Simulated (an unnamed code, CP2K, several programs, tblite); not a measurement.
Energy against volume for an ordered 4-atom cell of MgGeAs2 on the wurtzite lattice (P3m1), at fixed shape and fractional coordinates, computed by several methods (PBE and r2SCAN, where shown, with plane waves in the unnamed code); the cell shown is that of r2SCAN. With free coordinates or axes held, a curve is too stiff, and on another method's shape its minimum isn't the method's own volume. It is trigonal, P3m1 (No. 156); a = 4.127 Å, c = 6.842 Å in the conventional setting, 25.23 Å³ an atom. Mg is surrounded by 4 As at 2.50–2.73 Å; Ge is surrounded by 4 As at 2.34–2.59 Å; As is surrounded by 3 Ge at 2.59 Å and 1 Mg at 2.73 Å; As is surrounded by 1 Ge at 2.34 Å and 3 Mg at 2.50 Å. Spin-unpolarised throughout. Whether this structure exists isn't addressed. Energies count from each curve's lowest point; fits are third-order Birch-Murnaghan.

```xyz
4
Lattice="4.1272 0.0000 0.0000 -2.0636 3.5743 0.0000 0.0000 0.0000 6.8423" Properties=species:S:1:pos:R:3 pbc="T T T"
Mg    0.0000    2.3829   -0.1445
Ge    2.0636    1.1914    3.5984
As    0.0000    2.3829    2.5808
As    2.0636    1.1914    5.9392
```

**Question.** PBE, on the shape of its own relaxed cell, gives
```csv
V (Å³/atom),E (meV/atom)
24.541,16.16
25.325,3.81
26.108,0.00
26.891,3.44
27.674,13.06
```
What equilibrium volume and bulk modulus follow?

**Answer.** V₀ = 26.11 Å³ an atom and B₀ = 49 GPa.

**Question.** r2SCAN, on the shape of its own relaxed cell, gives
```csv
V (Å³/atom),E (meV/atom)
23.720,17.86
24.477,4.22
25.234,0.00
25.991,3.81
26.748,14.46
```
What equilibrium volume and bulk modulus follow?

**Answer.** V₀ = 25.23 Å³ an atom and B₀ = 56 GPa.

PBE/DZVP (CP2K), on the shape of the cell shown:
```csv
V (Å³/atom),E (meV/atom)
22.206,144.56
23.720,53.22
25.234,11.66
26.748,0.00
28.262,13.87
```
The points scatter about the fit by more than 0.3 meV an atom, so no fit is quoted.

light PBE (260 eV and a coarse mesh), on the shape of the cell shown:
```csv
V (Å³/atom),E (meV/atom)
23.215,56.27
24.225,18.73
25.234,3.15
26.243,2.38
27.253,0.00
28.262,14.81
```
The points scatter about the fit by more than 0.3 meV an atom, since at so low a cutoff the number of plane waves jumps with the volume, so no fit is quoted.

**Question.** GFN2-xTB (tblite), on the shape of the cell shown, as a cluster of 72 atoms at the zone centre, gives

| V (Å³/atom) | E (meV/atom) |
| --- | --- |
| 22.206 | 62.95 |
| 23.720 | 19.13 |
| 25.234 | 0.24 |
| 26.748 | 0.00 |
| 28.262 | 13.90 |

What equilibrium volume and bulk modulus follow?

**Answer.** V₀ = 25.99 Å³ an atom and B₀ = 29 GPa.

Wall times, where recorded: PBE single point in the unnamed code (11 runs, 4 atoms), 1.2 to 4.2 s each on 2 threads; r2SCAN single point in the unnamed code (5 runs, 4 atoms), 9.9 to 11 s each on 2 threads. They ran on Arm Neoverse V1. The hosts were shared, so the times are rough. The unnamed code was a development build.
